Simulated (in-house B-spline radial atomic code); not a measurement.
# Cn⁴⁰⁺: excited configurations

Aim: the energies of several excited configurations of Cn⁴⁰⁺ above a reference configuration, each from its own self-consistent run.

Method: Dirac-Hartree-Fock, average of configuration, Fermi nucleus, basis-set limit. Code: in-house B-spline radial atomic code version 1.

**1. Starting point**

| Property | Result |
| --- | --- |
| element | copernicium (Z = 112) |
| charge | +40 |
| electrons | 72 |
| configuration | [Xe] 4f14 5d4 |
| Hamiltonian | Dirac-Coulomb |
| nucleus | Fermi, rms radius 6.072 fm |

The outer shells:

[Xe] 4f14 5d4
```
[Xe] core
4f [↑↓][↑↓][↑↓][↑↓][↑↓][↑↓][↑↓]
5d [↑ ][↑ ][↑ ][↑ ][  ]
```

The boxes only draw the lowest term's filling; these runs average over all states of the configuration.

The configuration is taken from the isoelectronic series, and need not be the lowest at this charge.

Settings of the run:

```ini
Z = 112
electrons = 72.0
configuration = [Xe] 4f14 5d4
hamiltonian = dirac
method = hf
spin_polarised = False
nucleus = fermi
rms_radius = 6.071585889341805
mass_number = 285
atomic_mass = 285.177227
speed_of_light = 137.035999084
```

The reference is known from an earlier run: -46536.156044 hartree in all. Up to eight levels, counted from the top:

```csv
orbital,occupation,energy (eV),<r> (bohr)
4d5/2,6,-2877.26,0.2662
4f5/2,6,-2375.89,0.2443
4f7/2,8,-2338.44,0.2493
5s1/2,2,-2043.94,0.4348
5p1/2,2,-1922.70,0.4381
5p3/2,4,-1667.23,0.5008
5d3/2,1.6,-1492.84,0.5109
5d5/2,2.4,-1451.93,0.5270
```

**2. Run with [Xe] 4f14 5d3 6g1**

The settings differ from step 1 so:

```diff
@@ -2,3 +2,3 @@
 electrons = 72.0
-configuration = [Xe] 4f14 5d4
+configuration = [Xe] 4f14 5d3 6g1
 hamiltonian = dirac
```

The program writes no log. Results of the run, from its result record (rounded, main fields):

```text
{
  "status": "converged",
  "iterations": 9,
  "energy [hartree]": {"total": -46507.762919, "kinetic": 66622.2342917, "nuclear": -125167.823986, "coulomb": 12652.0203545, "exact_exchange": -614.193579142},
  "breit [hartree]": {"gaunt": 88.15504, "retardation": -8.882172, "frequency_dependence": -2.558034},
  "qed [hartree]": {"uehling": -30.97573, "wichmann_kroll": 1.957286},
  "recoil [hartree]": 0.04362063,
  "orbitals [hartree, bohr; first row names the columns]": [
    ["name", "occ", "eps", "<r>"],
    ["1s1/2", 2.0, -7123.0309, 0.009823],
    ["2s1/2", 2.0, -1497.0057, 0.040263],
    ["2p1/2", 2.0, -1457.8803, 0.031269],
    ["2p3/2", 4.0, -1059.2015, 0.044619],
    ["3s1/2", 2.0, -442.19449, 0.1066],
    ["3p1/2", 2.0, -423.4494, 0.098592],
    ["3p3/2", 4.0, -326.12762, 0.12217],
    ["3d3/2", 4.0, -297.23773, 0.10425],
    ["3d5/2", 6.0, -280.67529, 0.11067],
    ["4s1/2", 2.0, -162.93468, 0.22771],
    ["4p1/2", 2.0, -153.76645, 0.22316],
    ["4p3/2", 4.0, -125.32876, 0.26404],
    ["4d3/2", 4.0, -111.10272, 0.25519],
    ["4d5/2", 6.0, -106.42846, 0.26599],
    ["5s1/2", 2.0, -75.648609, 0.43384],
    ["5p1/2", 2.0, -71.169445, 0.437],
    ["5p3/2", 4.0, -61.717919, 0.49936],
    ["4f5/2", 6.0, -88.031207, 0.244],
    ["4f7/2", 8.0, -86.651277, 0.24899],
    ["5d3/2", 1.2, -55.359252, 0.50909],
    ["5d5/2", 1.8, -53.84431, 0.525],
    ["6g7/2", 0.44444, -25.566551, 0.94497],
    ["6g9/2", 0.55556, -25.520007, 0.9475]
  ],
  "sum_r [bohr^k]": {"-1": 1118.46, "1": 16.59315, "2": 6.476462},
  "energy_minus_base [hartree]": 28.393125
}
```

Run time: 1.1 s. Hardware: 1 thread, shared host.

energy_minus_base is the energy less that of the reference run.

Radial density 4πr²n(r) and radial functions P(r) = rR(r):

```csv
r (bohr),4πr²n,5d5/2,6g9/2
0.00117,85.81,0.0001,0.0000
0.00178,123.2,0.0003,0.0000
0.00271,163.9,0.0009,0.0000
0.00411,195.7,0.0027,0.0000
0.00625,202.9,0.0084,0.0000
0.00950,182.8,0.0249,0.0000
0.0144,170.3,0.0692,0.0000
0.0219,203.5,0.1764,0.0001
0.0333,225.0,0.3878,0.0009
0.0506,187.8,0.6691,0.0050
0.0769,219.2,0.7329,0.0250
0.117,192.6,0.0944,0.1027
0.177,160.1,-0.9157,0.3205
0.270,141.7,-0.5711,0.7125
0.410,56.25,1.2287,0.8639
0.622,19.02,1.4695,-0.0520
0.946,2.105,0.3538,-1.2080
1.44,0.3673,0.0128,-0.6076
2.18,0.001591,0.0000,-0.0402
3.32,2.404e-08,0.0000,-0.0002
```

On the record's full grid the radial density has clear maxima near r = 0.0051, 0.033, 0.095, 0.22 bohr.

**3. Run with [Xe] 4f14 5d3 8g1**

The settings differ from step 2 so:

```diff
@@ -2,3 +2,3 @@
 electrons = 72.0
-configuration = [Xe] 4f14 5d3 6g1
+configuration = [Xe] 4f14 5d3 8g1
 hamiltonian = dirac
```

Result record:

```text
{
  "status": "converged",
  "iterations": 9,
  "energy [hartree]": {"total": -46496.3133107, "kinetic": 66611.1962204, "nuclear": -125105.841777, "coulomb": 12612.3344824, "exact_exchange": -614.002236445},
  "breit [hartree]": {"gaunt": 88.15606, "retardation": -8.881984, "frequency_dependence": -2.558181},
  "qed [hartree]": {"uehling": -30.97599, "wichmann_kroll": 1.957303},
  "recoil [hartree]": 0.04361428,
  "orbitals [hartree, bohr; first row names the columns]": [
    ["name", "occ", "eps", "<r>"],
    ["1s1/2", 2.0, -7123.5869, 0.009823],
    ["2s1/2", 2.0, -1497.5666, 0.040263],
    ["2p1/2", 2.0, -1458.4399, 0.031269],
    ["2p3/2", 4.0, -1059.7632, 0.04462],
    ["3s1/2", 2.0, -442.76443, 0.1066],
    ["3p1/2", 2.0, -424.01829, 0.098593],
    ["3p3/2", 4.0, -326.69925, 0.12217],
    ["3d3/2", 4.0, -297.8072, 0.10426],
    ["3d5/2", 6.0, -281.24556, 0.11067],
    ["4s1/2", 2.0, -163.50753, 0.22769],
    ["4p1/2", 2.0, -154.33892, 0.22315],
    ["4p3/2", 4.0, -125.8948, 0.264],
    ["4d3/2", 4.0, -111.66843, 0.25514],
    ["4d5/2", 6.0, -106.99226, 0.26593],
    ["5s1/2", 2.0, -76.167118, 0.43355],
    ["5p1/2", 2.0, -71.68595, 0.43668],
    ["5p3/2", 4.0, -62.213954, 0.49887],
    ["4f5/2", 6.0, -88.596592, 0.24392],
    ["4f7/2", 8.0, -87.216086, 0.2489],
    ["5d3/2", 1.2, -55.851679, 0.50846],
    ["5d5/2", 1.8, -54.331828, 0.5243],
    ["8g7/2", 0.44444, -14.099579, 1.9288],
    ["8g9/2", 0.55556, -14.079433, 1.9322]
  ],
  "sum_r [bohr^k]": {"-1": 1117.907, "1": 17.5704, "2": 9.67998},
  "energy_minus_base [hartree]": 39.8427332
}
```

Wall time 1.1 s (1 thread, shared host).

**4. [Kr] 4d9 4f14 5s2 5p6 5d4 8f1**

The settings differ from step 3 so:

```diff
@@ -2,3 +2,3 @@
 electrons = 72.0
-configuration = [Xe] 4f14 5d3 8g1
+configuration = [Kr] 4d9 4f14 5s2 5p6 5d4 8f1
 hamiltonian = dirac
```

Result record:

```text
{
  "status": "converged",
  "iterations": 9,
  "energy [hartree]": {"total": -46444.2429337, "kinetic": 66560.4590621, "nuclear": -124929.188655, "coulomb": 12532.7929936, "exact_exchange": -608.306333956},
  "breit [hartree]": {"gaunt": 88.05351, "retardation": -8.869014, "frequency_dependence": -2.55863},
  "qed [hartree]": {"uehling": -30.98021, "wichmann_kroll": 1.957566},
  "recoil [hartree]": 0.043629,
  "orbitals [hartree, bohr; first row names the columns]": [
    ["name", "occ", "eps", "<r>"],
    ["1s1/2", 2.0, -7125.203, 0.0098231],
    ["2s1/2", 2.0, -1499.159, 0.040261],
    ["2p1/2", 2.0, -1460.0453, 0.031267],
    ["2p3/2", 4.0, -1061.3376, 0.044616],
    ["3s1/2", 2.0, -444.14229, 0.10658],
    ["3p1/2", 2.0, -425.41593, 0.098568],
    ["3p3/2", 4.0, -328.03831, 0.12212],
    ["3d3/2", 4.0, -299.18164, 0.10431],
    ["3d5/2", 6.0, -282.60333, 0.11073],
    ["4s1/2", 2.0, -164.48674, 0.22731],
    ["4p1/2", 2.0, -155.29429, 0.22272],
    ["4p3/2", 4.0, -126.71346, 0.26337],
    ["4d3/2", 3.6, -112.63522, 0.25415],
    ["4d5/2", 5.4, -107.93039, 0.26482],
    ["4f5/2", 6.0, -89.549828, 0.24279],
    ["4f7/2", 8.0, -88.158603, 0.24769],
    ["5s1/2", 2.0, -76.661662, 0.43194],
    ["5p1/2", 2.0, -72.192743, 0.43492],
    ["5p3/2", 4.0, -62.619484, 0.49661],
    ["5d3/2", 1.6, -56.182223, 0.50587],
    ["5d5/2", 2.4, -54.638972, 0.5217],
    ["8f5/2", 0.42857, -15.512566, 1.8435],
    ["8f7/2", 0.57143, -15.436174, 1.8532]
  ],
  "sum_r [bohr^k]": {"-1": 1116.33, "1": 17.68894, "2": 9.472002},
  "energy_minus_base [hartree]": 91.9131103
}
```

Wall time 1 s (1 thread, shared host).

**5. Run with [Kr] 4d10 4f14 5s2 5p5 5d4 9g1**

The settings differ from step 4 so:

```diff
@@ -2,3 +2,3 @@
 electrons = 72.0
-configuration = [Kr] 4d9 4f14 5s2 5p6 5d4 8f1
+configuration = [Kr] 4d10 4f14 5s2 5p5 5d4 9g1
 hamiltonian = dirac
```

Result record:

```text
{
  "status": "converged",
  "iterations": 9,
  "energy [hartree]": {"total": -46482.8489368, "kinetic": 66584.0771042, "nuclear": -125046.621648, "coulomb": 12591.8795713, "exact_exchange": -612.183964531},
  "breit [hartree]": {"gaunt": 88.0857, "retardation": -8.873339, "frequency_dependence": -2.552309},
  "qed [hartree]": {"uehling": -30.97073, "wichmann_kroll": 1.956876},
  "recoil [hartree]": 0.04363476,
  "orbitals [hartree, bohr; first row names the columns]": [
    ["name", "occ", "eps", "<r>"],
    ["1s1/2", 2.0, -7124.0376, 0.0098229],
    ["2s1/2", 2.0, -1497.8746, 0.040262],
    ["2p1/2", 2.0, -1458.7661, 0.031268],
    ["2p3/2", 4.0, -1060.0583, 0.044619],
    ["3s1/2", 2.0, -443.03428, 0.1066],
    ["3p1/2", 2.0, -424.28351, 0.098599],
    ["3p3/2", 4.0, -326.96585, 0.12218],
    ["3d3/2", 4.0, -298.08435, 0.10425],
    ["3d5/2", 6.0, -281.52269, 0.11067],
    ["4s1/2", 2.0, -163.76279, 0.22769],
    ["4p1/2", 2.0, -154.59115, 0.22331],
    ["4p3/2", 4.0, -126.13794, 0.26429],
    ["4d3/2", 4.0, -111.93832, 0.25502],
    ["4d5/2", 6.0, -107.26209, 0.26584],
    ["4f5/2", 6.0, -88.863502, 0.24384],
    ["4f7/2", 8.0, -87.483685, 0.24883],
    ["5s1/2", 2.0, -76.270863, 0.43326],
    ["5p1/2", 1.6667, -71.922014, 0.43634],
    ["5p3/2", 3.3333, -62.458502, 0.49817],
    ["5d3/2", 1.6, -55.99001, 0.50827],
    ["5d5/2", 2.4, -54.461648, 0.524],
    ["9g7/2", 0.44444, -11.064211, 2.5286],
    ["9g9/2", 0.55556, -11.049965, 2.5325]
  ],
  "sum_r [bohr^k]": {"-1": 1117.378, "1": 18.20521, "2": 12.73452},
  "energy_minus_base [hartree]": 53.3071072
}
```

Run time: 3.1 s. Hardware: 1 thread, shared host.

**6. Run with [Kr] 4d9 4f14 5s2 5p6 5d4 8s1**

The settings differ from step 5 so:

```diff
@@ -2,3 +2,3 @@
 electrons = 72.0
-configuration = [Kr] 4d10 4f14 5s2 5p5 5d4 9g1
+configuration = [Kr] 4d9 4f14 5s2 5p6 5d4 8s1
 hamiltonian = dirac
```

Result record:

```text
{
  "status": "converged",
  "iterations": 9,
  "energy [hartree]": {"total": -46449.0281352, "kinetic": 66570.5878548, "nuclear": -124951.655587, "coulomb": 12540.4074728, "exact_exchange": -608.367876174},
  "breit [hartree]": {"gaunt": 88.06743, "retardation": -8.870652, "frequency_dependence": -2.558338},
  "qed [hartree]": {"uehling": -30.98726, "wichmann_kroll": 1.957967},
  "recoil [hartree]": 0.0436415,
  "orbitals [hartree, bohr; first row names the columns]": [
    ["name", "occ", "eps", "<r>"],
    ["1s1/2", 2.0, -7125.0547, 0.0098231],
    ["2s1/2", 2.0, -1499.041, 0.040261],
    ["2p1/2", 2.0, -1459.9175, 0.031268],
    ["2p3/2", 4.0, -1061.2188, 0.044616],
    ["3s1/2", 2.0, -444.04257, 0.10658],
    ["3p1/2", 2.0, -425.31092, 0.098569],
    ["3p3/2", 4.0, -327.93505, 0.12212],
    ["3d3/2", 4.0, -299.07646, 0.10431],
    ["3d5/2", 6.0, -282.49887, 0.11073],
    ["4s1/2", 2.0, -164.38829, 0.2273],
    ["4p1/2", 2.0, -155.19143, 0.22271],
    ["4p3/2", 4.0, -126.61018, 0.26337],
    ["4d3/2", 3.6, -112.53089, 0.25414],
    ["4d5/2", 5.4, -107.82606, 0.26482],
    ["4f5/2", 6.0, -89.44565, 0.24279],
    ["4f7/2", 8.0, -88.054353, 0.24769],
    ["5s1/2", 2.0, -76.564744, 0.43189],
    ["5p1/2", 2.0, -72.09072, 0.43493],
    ["5p3/2", 4.0, -62.519015, 0.49664],
    ["5d3/2", 1.6, -56.080388, 0.50591],
    ["5d5/2", 2.4, -54.537576, 0.52174],
    ["8s1/2", 1.0, -20.254153, 1.5269]
  ],
  "sum_r [bohr^k]": {"-1": 1116.53, "1": 17.36698, "2": 8.218201},
  "energy_minus_base [hartree]": 87.1279088
}
```

Wall time 0.91 s (1 thread, shared host).

**7. All configurations in order**

| net move | configuration | energy above the reference (eV) | largest <r> (bohr) |
| --- | --- | --- | --- |
| 5d → 6g | [Xe] 4f14 5d3 6g1 | 772.62 | 0.948 |
| 5d → 8g | [Xe] 4f14 5d3 8g1 | 1084.18 | 1.93 |
| 5p → 9g | [Kr] 4d10 4f14 5s2 5p5 5d4 9g1 | 1450.56 | 2.53 |
| 4d → 8s | [Kr] 4d9 4f14 5s2 5p6 5d4 8s1 | 2370.87 | 1.53 |
| 4d → 8f | [Kr] 4d9 4f14 5s2 5p6 5d4 8f1 | 2501.08 | 1.85 |

Quantum defects of the promoted electron, δ = n − ζ/√(−2ε) with ζ = 41 and ε its orbital energy in hartree:

| promotion | δ |
| --- | --- |
| 5d → 6g | 0.263 |
| 5d → 8g | 0.276 |
| 5p → 9g | 0.281 |
| 4d → 8s | 1.558 |
| 4d → 8f | 0.629 |

**Reading.** At the bottom stands 5d → 6g (772.62 eV), at the top 4d → 8f (2501.08 eV). 2 of them lie above the ionisation threshold that Koopmans' theorem gives (1451.93 eV), where such states can decay by emitting an electron. The defect is largest for 8s (1.56) and least for 6g (0.26): low angular momentum penetrates the core, high angular momentum stays outside it. Two partly filled shells share a symmetry and can mix in the average, which may lower the energy, for: 4d → 8s; 4d → 8f. These are averages over configurations, without correlation, not spectroscopic levels.
